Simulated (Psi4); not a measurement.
# CH5Ga (SMILES [CH3][GaH2]): a chain of runs, part 2 of 2

Psi4 1.11. Earlier steps stand in the parts before.

## 4. The energy at CCSD(T)/cc-pVDZ (run 3)

ch5ga.dat

```
memory 1600 MB

molecule molecule1 {
  C
  Ga 1 r2
  H 1 r3 2 a3
  H 1 r4 3 a4 2 d4
  H 1 r5 4 a5 3 d5
  H 2 r6 1 a6 4 d6
  H 2 r7 6 a7 1 d7

  r2 = 1.980022
  r3 = 1.104905
  a3 = 108.73495
  r4 = 1.100205
  a4 = 107.88868
  d4 = -122.46437
  r5 = 1.101856
  a5 = 109.28275
  d5 = 115.87028
  r6 = 1.579313
  a6 = 119.8994
  d6 = -163.76379
  r7 = 1.578719
  a7 = 118.93891
  d7 = 178.90884
}

set basis cc-pVDZ
set scf_type pk
set freeze_core true

energy('ccsd(t)')
```

Run with:

```console
$ psi4 -n 1 ch5ga.dat ch5ga.out
```

ch5ga.out, cut to the lines that bear on the results:

```text
[...]
  Running in c1 symmetry.
[...]
  Nuclear repulsion =  102.184055004885451
[...]
  Multiplicity = 1
[...]
  Nalpha       = 21
  Nbeta        = 21
[...]
    Number of basis functions: 66
[...]
   @RHF iter   1: -1963.33254209304960   -4.28613e+00   1.53636e-02 ADIIS/DIIS
[...]
   @RHF iter  11: -1963.97328185639753   -1.81899e-12   2.27693e-09 DIIS
[...]
    Orbital Energies [Eh]
    ---------------------
    Doubly Occupied:
       1A   -378.867953     2A    -48.214245     3A    -42.544622
       4A    -42.541663     5A    -42.541366     6A    -11.212935
       7A     -6.413307     8A     -4.509079     9A     -4.501716
      10A     -4.501238    11A     -1.212838    12A     -1.207669
      13A     -1.207334    14A     -1.202471    15A     -1.202278
      16A     -0.916846    17A     -0.574661    18A     -0.544232
      19A     -0.537835    20A     -0.413774    21A     -0.399557
[...]
  @RHF Final Energy: -1963.97328185639753
   => Energetics <=
    Nuclear Repulsion Energy =            102.1840550048854510
    One-Electron Energy =               -2941.7794335288022012
    Two-Electron Energy =                 875.6220966675191448
    Total Energy =                      -1963.9732818563975343
[...]
 Multipole Moments:
 ------------------------------------------------------------------------------------
     Multipole            Electronic (a.u.)      Nuclear  (a.u.)        Total (a.u.)
 ------------------------------------------------------------------------------------
 L = 1.  Multiply by 2.5417464519 to convert [e a0] to [Debye]
 Dipole X            :          0.0395793           -0.0388145            0.0007648
 Dipole Y            :         -0.1006183            0.0984307           -0.0021877
 Dipole Z            :          5.5538811           -5.8010803           -0.2471992
 Magnitude           :                                                    0.2472101
[...]
      * MP2 total energy                      = -1964.215106040278670
[...]
      * CCSD total energy                     = -1964.250892375995136
[...]
      * CCSD(T) total energy                  = -1964.258434552933295
[...]
```

Wall time 11 s (1 thread of Intel Xeon 6975P-C (Granite Rapids), shared host); peak memory 0.42 GiB.

## 5. The excited states at TD-B3LYP/def2-SVP (density fitting, save jk yes) (run 4)

ch5ga.in

```
memory 1.6 GB

molecule {
  0 1
  C     -0.623439    -0.535353    -0.503676
  Ga     0.763564     0.419523     0.537919
  H     -1.185657     0.201504    -1.105147
  H     -0.198062    -1.280062    -1.192816
  H     -1.351220    -1.028312     0.160713
  H      0.357692     1.232413     1.829703
  H      2.276447     0.407433     0.086930
  units angstrom
  symmetry c1
}

set basis def2-SVP
set save_jk true

from psi4.driver.procrouting.response.scf_response import tdscf_excitations
E, wfn = energy('b3lyp', return_wfn=True)
states = tdscf_excitations(wfn, states=6, tda=False)
```

Run with:

```console
$ psi4 -n 1 ch5ga.in ch5ga.out
```

ch5ga.out:

```text
Psi4 1.11 release

   => Loading Basis Set <=

    Name: DEF2-SVP
    Role: ORBITAL
    Keyword: BASIS

         ---------------------------------------------------------
                                   SCF
                              RKS Reference
                        1 Threads,   1525 MiB Core
         ---------------------------------------------------------

  ==> Geometry <==

    Molecular point group: c1
    Full point group: C1

    Geometry (in Angstrom), charge = 0, multiplicity = 1:

       Center              X                  Y                   Z               Mass
    ------------   -----------------  -----------------  -----------------  -----------------
         C           -1.147447465594    -0.791515695113    -0.862078003570    12.000000000000
         GA           0.239555534406     0.163360304887     0.179516996430    68.925573500000
         H           -1.709665465594    -0.054658695113    -1.463549003570     1.007825032230
         H           -0.722070465594    -1.536224695113    -1.551218003570     1.007825032230
         H           -1.875228465594    -1.284474695113    -0.197689003570     1.007825032230
         H           -0.166316465594     0.976250304887     1.471300996430     1.007825032230
         H            1.752438534406     0.151270304887    -0.271472003570     1.007825032230

  Running in c1 symmetry.

  Rotational constants: A =      2.43087  B =      0.29605  C =      0.27764 [cm^-1]
  Rotational constants: A =  72875.55689  B =   8875.44041  C =   8323.39262 [MHz]
  Nuclear repulsion =  102.184074762684190

  Charge       = 0
  Multiplicity = 1
  Electrons    = 42
  Nalpha       = 21
  Nbeta        = 21

  ==> Algorithm <==

  SCF Algorithm Type is DF.
  DIIS enabled.
  MOM disabled.
  Fractional occupation disabled.
  Guess Type is SAD.
  Energy threshold   = 1.00e-06
  Density threshold  = 1.00e-06
  Integral threshold = 1.00e-12

  ==> Primary Basis <==

  Basis Set: DEF2-SVP
    Blend: DEF2-SVP
    Number of shells: 33
    Number of basis functions: 71
    Number of Cartesian functions: 75
    Spherical Harmonics?: true
    Max angular momentum: 2

  ==> DFT Potential <==

   => LibXC <=

    Version 7.1.2

   => Composite Functional: B3LYP <=

    B3LYP Hyb-GGA Exchange-Correlation Functional

    Deriv               =              1
    GGA                 =           TRUE
    Meta                =          FALSE

    Exchange Hybrid     =           TRUE
    MP2 Hybrid          =          FALSE

   => Exchange Functionals <=

    0.0800   Slater exchange
    0.7200         Becke 88

   => Exact (HF) Exchange <=

    0.2000               HF

   => Correlation Functionals <=

    0.1900   Vosko, Wilk & Nusair (VWN5_RPA)
    0.8100   Lee, Yang & Parr

   => LibXC Density Thresholds  <==

    XC_HYB_GGA_XC_B3LYP:  1.00E-15

   => Molecular Quadrature <=

    Radial Scheme          =       TREUTLER
    Pruning Scheme         =           NONE
    Nuclear Scheme         =       TREUTLER

    Blocking Scheme        =         OCTREE
    BS radius alpha        =              1
    Pruning alpha          =              1
    Radial Points          =             75
    Spherical Points       =            302
    Total Points           =         152397
    Total Blocks           =           1187
    Max Points             =            256
    Max Functions          =             71
    Weights Tolerance      =       1.00E-15

   => Loading Basis Set <=

    Name: (DEF2-SVP AUX)
    Role: JKFIT
    Keyword: DF_BASIS_SCF

  ==> Integral Setup <==

  DFHelper Memory: AOs need 0.019 GiB; user supplied 0.864 GiB.
  SCF_SUBTYPE=INCORE selected. In-core MEM_DF algorithm will be used.
  Using in-core AOs.

  ==> MemDFJK: Density-Fitted J/K Matrices <==

    J tasked:                   Yes
    K tasked:                   Yes
    wK tasked:                   No
    Memory [MiB]:               884
    Algorithm:                 Core
    Schwarz Cutoff:           1E-12
    Mask sparsity (%):       0.1984
    Fitting Condition:        1E-10

   => Auxiliary Basis Set <=

  Basis Set: (DEF2-SVP AUX)
    Blend: DEF2-UNIVERSAL-JKFIT
    Number of shells: 115
    Number of basis functions: 431
    Number of Cartesian functions: 560
    Spherical Harmonics?: true
    Max angular momentum: 5

  Cached 100.0% of DFT collocation blocks in 0.254 [GiB].

  Minimum eigenvalue in the overlap matrix is 1.4561386732E-02.
  Reciprocal condition number of the overlap matrix is 2.7626197409E-03.
    Using symmetric orthogonalization.

  ==> Pre-Iterations <==

  SCF Guess: Superposition of Atomic Densities via on-the-fly atomic UHF (no occupation information).

   -------------------------
    Irrep   Nso     Nmo
   -------------------------
     A         71      71
   -------------------------
    Total      71      71
   -------------------------

  ==> Iterations <==

                           Total Energy        Delta E     RMS |[F,P]|

   @DF-RKS iter SAD: -1962.08718212829558   -1.96209e+03   0.00000e+00
   @DF-RKS iter   1: -1963.88657532972684   -1.79939e+00   3.55754e-02 ADIIS/DIIS
   @DF-RKS iter   2: -1921.35294209659401    4.25336e+01   1.33044e-01 ADIIS
   @DF-RKS iter   3: -1963.77234421309777   -4.24194e+01   4.52500e-02 ADIIS/DIIS
   @DF-RKS iter   4: -1965.70397858640308   -1.93163e+00   3.52284e-03 ADIIS/DIIS
   @DF-RKS iter   5: -1965.71893357488125   -1.49550e-02   1.01848e-03 ADIIS/DIIS
   @DF-RKS iter   6: -1965.72201104291662   -3.07747e-03   2.68848e-04 ADIIS/DIIS
   @DF-RKS iter   7: -1965.72217697859583   -1.65936e-04   1.89267e-05 DIIS
   @DF-RKS iter   8: -1965.72217802427622   -1.04568e-06   3.50548e-06 DIIS
   @DF-RKS iter   9: -1965.72217805872583   -3.44496e-08   7.47462e-07 DIIS
  Energy and wave function converged.

  ==> Post-Iterations <==

   Electrons on quadrature grid:
      Ntotal   =   42.0000015414 ; deviation = 1.541e-06

    Orbital Energies [Eh]
    ---------------------

    Doubly Occupied:

       1A   -372.517838     2A    -45.902631     3A    -40.669658
       4A    -40.665285     5A    -40.665047     6A    -10.173411
       7A     -5.490470     8A     -3.783172     9A     -3.770895
      10A     -3.770151    11A     -0.834404    12A     -0.828596
      13A     -0.828526    14A     -0.823465    15A     -0.822715
      16A     -0.670364    17A     -0.434842    18A     -0.397578
      19A     -0.394352    20A     -0.293380    21A     -0.284712

    Virtual:

      22A     -0.060339    23A      0.032966    24A      0.068961
      25A      0.098730    26A      0.108889    27A      0.129232
      28A      0.132156    29A      0.154139    30A      0.258233
      31A      0.287533    32A      0.315522    33A      0.351034
      34A      0.359527    35A      0.457100    36A      0.472942
      37A      0.480401    38A      0.547253    39A      0.554807
      40A      0.617326    41A      0.673741    42A      0.677118
      43A      0.679623    44A      0.778765    45A      0.844654
      46A      0.856284    47A      1.224562    48A      1.256556
      49A      1.530519    50A      1.545013    51A      1.546474
      52A      1.606310    53A      1.689303    54A      1.713565
      55A      1.747682    56A      1.770300    57A      1.807940
      58A      1.894290    59A      1.919617    60A      1.977056
      61A      2.047912    62A      2.090732    63A      2.151657
      64A      2.280206    65A      2.367850    66A      2.404899
      67A      2.427396    68A      2.508359    69A      2.681293
      70A      2.905460    71A      2.909083

    Final Occupation by Irrep:
              A
    DOCC [    21 ]
    NA   [    21 ]
    NB   [    21 ]

  @DF-RKS Final Energy: -1965.72217805872583

   => Energetics <=

    Nuclear Repulsion Energy =            102.1840747626841903
    One-Electron Energy =               -2941.0862548169743604
    Two-Electron Energy =                 939.4624803167632763
    DFT Exchange-Correlation Energy =     -66.2824783211989512
    Empirical Dispersion Energy =           0.0000000000000000
    VV10 Nonlocal Energy =                  0.0000000000000000
    Total Energy =                      -1965.7221780587258309

Computation Completed

Properties will be evaluated at   0.000000,   0.000000,   0.000000 [a0]

Properties computed using the SCF density matrix

 Multipole Moments:

 ------------------------------------------------------------------------------------
     Multipole            Electronic (a.u.)      Nuclear  (a.u.)        Total (a.u.)
 ------------------------------------------------------------------------------------

 L = 1.  Multiply by 2.5417464519 to convert [e a0] to [Debye]
 Dipole X            :          3.9125882           -4.1182906           -0.2057024
 Dipole Y            :          2.5699421           -2.7075282           -0.1375860
 Dipole Z            :          2.9071453           -3.0614851           -0.1543398
 Magnitude           :                                                    0.2916576

 ------------------------------------------------------------------------------------

	total time  =          3 seconds =       0.05 minutes

******************************************************************************************
**********                               WARNING                                **********
**********       The names of excited state variables changed between 1.5       **********
**********     and 1.6. For a quick solution, remove the symmetry specifier     **********
**********   from the variable name. For full details, see 'Notes on Psivars'   **********
**********                        in the documentation.                         **********
******************************************************************************************

         ---------------------------------------------------------
                         TDSCF excitation energies
         ---------------------------------------------------------

  ==> Options <==

     Residual threshold  : 1.0000e-04
     Initial guess       : denominators
     Reference           : RHF
     Solver type         : RPA (Hamiltonian)

  ==> Requested Excitations <==

      6 singlet states with A symmetry

  ==> Seeking the lowest 6 singlet states with A symmetry

                        Generalized Hamiltonian Solver

  ==> Options <==

    Max number of iterations        = 60
    Eigenvector tolerance           = 1.0000e-04
    Max number of expansion vectors = 1200

  => Iterations <=
                              Max[D[value]]     Max[|R|]   # vectors
  HamiltonianSolver iter   1:   3.06330e-01  1.16438e-01     24
  HamiltonianSolver iter   2:   3.33170e-03  4.16646e-02     36
  HamiltonianSolver iter   3:   2.29568e-04  1.20401e-02     48
  HamiltonianSolver iter   4:   1.57141e-05  2.86182e-03     60
  HamiltonianSolver iter   5:   6.49481e-07  1.05266e-03     72
  HamiltonianSolver iter   6:   6.41042e-08  2.83476e-04     80
  HamiltonianSolver iter   7:   4.54111e-09  8.15391e-05     86      Converged

******************************************************************************************
**********                               WARNING                                **********
**********  Length-gauge rotatory strengths are **NOT** gauge-origin invariant  **********
******************************************************************************************

                                    Excitation Energy         Total Energy        Oscillator Strength             Rotatory Strength
     #   Sym: GS->ES (Trans)        au              eV              au          au (length)    au (velocity)    au (length)    au (velocity)
    ---- -------------------- --------------- --------------- --------------- --------------- --------------- --------------- ---------------
     1        A->A (1 A)       0.18083         4.92071        -1965.54135      0.0013          0.0009         -0.0001         -0.0000
     2        A->A (1 A)       0.18983         5.16548        -1965.53235      0.0000          0.0000          0.0000          0.0001
     3        A->A (1 A)       0.28732         7.81833        -1965.43486      0.1435          0.1660          0.0002          0.0002
     4        A->A (1 A)       0.29513         8.03088        -1965.42705      0.0013          0.0038          0.0002          0.0003
     5        A->A (1 A)       0.29878         8.13026        -1965.42340      0.0008          0.0010          0.0007          0.0006
     6        A->A (1 A)       0.30275         8.23831        -1965.41943      0.0755          0.0718         -0.0013         -0.0012

Contributing excitations and de-excitations
Only contributions with abs(coeff) > 1.00e-01 will be printed:

Excited State    1 (1 A):   0.18083 au   251.96 nm f = 0.0013
  Sums of squares: Xssq =  1.000664e+00; Yssq =  6.644899e-04; Xssq - Yssq =  1.000000e+00
     21a  ->  22a    -0.999328 (99.866%)

Excited State    2 (1 A):   0.18983 au   240.02 nm f = 0.0000
  Sums of squares: Xssq =  1.000664e+00; Yssq =  6.635626e-04; Xssq - Yssq =  1.000000e+00
     20a  ->  22a    -0.999879 (99.976%)

Excited State    3 (1 A):   0.28732 au   158.58 nm f = 0.1435
  Sums of squares: Xssq =  1.001615e+00; Yssq =  1.615185e-03; Xssq - Yssq =  1.000000e+00
     19a  ->  22a     0.311087 ( 9.678%)
     20a  ->  26a    -0.101339 ( 1.027%)
     21a  ->  23a     0.929227 (86.346%)
     21a  ->  24a     0.112849 ( 1.273%)
     21a  ->  25a    -0.104020 ( 1.082%)

Excited State    4 (1 A):   0.29513 au   154.38 nm f = 0.0013
  Sums of squares: Xssq =  1.000807e+00; Yssq =  8.070855e-04; Xssq - Yssq =  1.000000e+00
     20a  ->  23a    -0.967710 (93.646%)
     20a  ->  24a    -0.239694 ( 5.745%)

Excited State    5 (1 A):   0.29878 au   152.50 nm f = 0.0008
  Sums of squares: Xssq =  1.000156e+00; Yssq =  1.564680e-04; Xssq - Yssq =  1.000000e+00
     18a  ->  22a    -0.998086 (99.617%)

Excited State    6 (1 A):   0.30275 au   150.50 nm f = 0.0755
  Sums of squares: Xssq =  1.001174e+00; Yssq =  1.174467e-03; Xssq - Yssq =  1.000000e+00
     19a  ->  22a     0.914520 (83.635%)
     21a  ->  23a    -0.251116 ( 6.306%)
     21a  ->  24a    -0.232381 ( 5.400%)
     21a  ->  25a     0.188193 ( 3.542%)

******************************************************************************************
**********                               WARNING                                **********
**********       The names of excited state variables changed between 1.5       **********
**********     and 1.6. For a quick solution, remove the symmetry specifier     **********
**********   from the variable name. For full details, see 'Notes on Psivars'   **********
**********                        in the documentation.                         **********
******************************************************************************************

    Psi4 run time: 0:00:13.17
```

Wall time 14 s (1 thread of Intel Xeon 6975P-C (Granite Rapids), shared host); peak memory 0.5 GiB.

The roots found:

| excited state | energy (eV) | strength | label |
| --- | --- | --- | --- |
| 1 | 4.921 | 0.0013 | A 1 |
| 2 | 5.165 | 0.0000 | A 1 |
| 3 | 7.818 | 0.1435 | A 1 |
| 4 | 8.031 | 0.0013 | A 1 |
| 5 | 8.130 | 0.0008 | A 1 |
| 6 | 8.238 | 0.0755 | A 1 |

## 6. Summary of results

This closing draws on all 2 parts.

| quantity | value |
| --- | --- |
| run 1, B3LYP-D4/def2-SVP: total energy at the end | -1965.72752 Eh |
| run 1, B3LYP-D4/def2-SVP: dipole moment | 0.74 D |
| run 1, B3LYP-D4/def2-SVP: HOMO energy | -7.75 eV |
| run 1, B3LYP-D4/def2-SVP: LUMO energy | -1.64 eV |
| run 1, B3LYP-D4/def2-SVP: HOMO–LUMO gap | 6.11 eV |
| run 1, B3LYP-D4/def2-SVP: dispersion energy | -14.03 kJ/mol |
| run 2, B3LYP-D4/def2-SVP: lowest harmonic wavenumber | 10i cm⁻¹ (imaginary) |
| run 2, B3LYP-D4/def2-SVP: highest harmonic wavenumber | 3136 cm⁻¹ |
| run 3, CCSD(T)/cc-pVDZ: total energy | -1964.25843 Eh |
| run 3, CCSD(T)/cc-pVDZ: HOMO energy (Hartree–Fock orbitals) | -10.87 eV |
| run 3, CCSD(T)/cc-pVDZ: LUMO energy (Hartree–Fock orbitals) | 1.38 eV |
| run 3, CCSD(T)/cc-pVDZ: HOMO–LUMO gap (Hartree–Fock orbitals) | 12.25 eV |
| run 3, CCSD(T)/cc-pVDZ: correlation energy (10 core orbitals frozen) | -285.2 mEh |
| run 3, CCSD(T)/cc-pVDZ: (T) correction | -7.54 mEh |
| run 3, CCSD(T)/cc-pVDZ: T1 diagnostic | 0.008 |
| run 4, TD-B3LYP/def2-SVP: ground-state or mean-field energy | -1965.72218 Eh |
| run 4, TD-B3LYP/def2-SVP: dipole moment (B3LYP Kohn–Sham density) | 0.74 D |
| run 4, TD-B3LYP/def2-SVP: HOMO energy (B3LYP Kohn–Sham orbitals) | -7.75 eV |
| run 4, TD-B3LYP/def2-SVP: LUMO energy (B3LYP Kohn–Sham orbitals) | -1.64 eV |
| run 4, TD-B3LYP/def2-SVP: HOMO–LUMO gap (B3LYP Kohn–Sham orbitals) | 6.11 eV |
| run 4, TD-B3LYP/def2-SVP: lowest excitation energy | 4.92 eV |

The optimisation (run 1, B3LYP-D4/def2-SVP) took 8 steps and changed the energy by -0.295 eV. 1 mode is imaginary (lowest 10i cm⁻¹); so small a value may be numerical noise or a very soft motion. The triples (run 3, CCSD(T)/cc-pVDZ) make up 2.6 % of the correlation energy. The brightest of the 6 transitions from the ground state lies at 7.82 eV (159 nm, f = 0.144); the lowest, at 4.92 eV, has f = 0.001. Roots above 7.7 eV lie over the negative of the HOMO energy, where those of Rydberg kind are poorly described; valence roots are less touched.
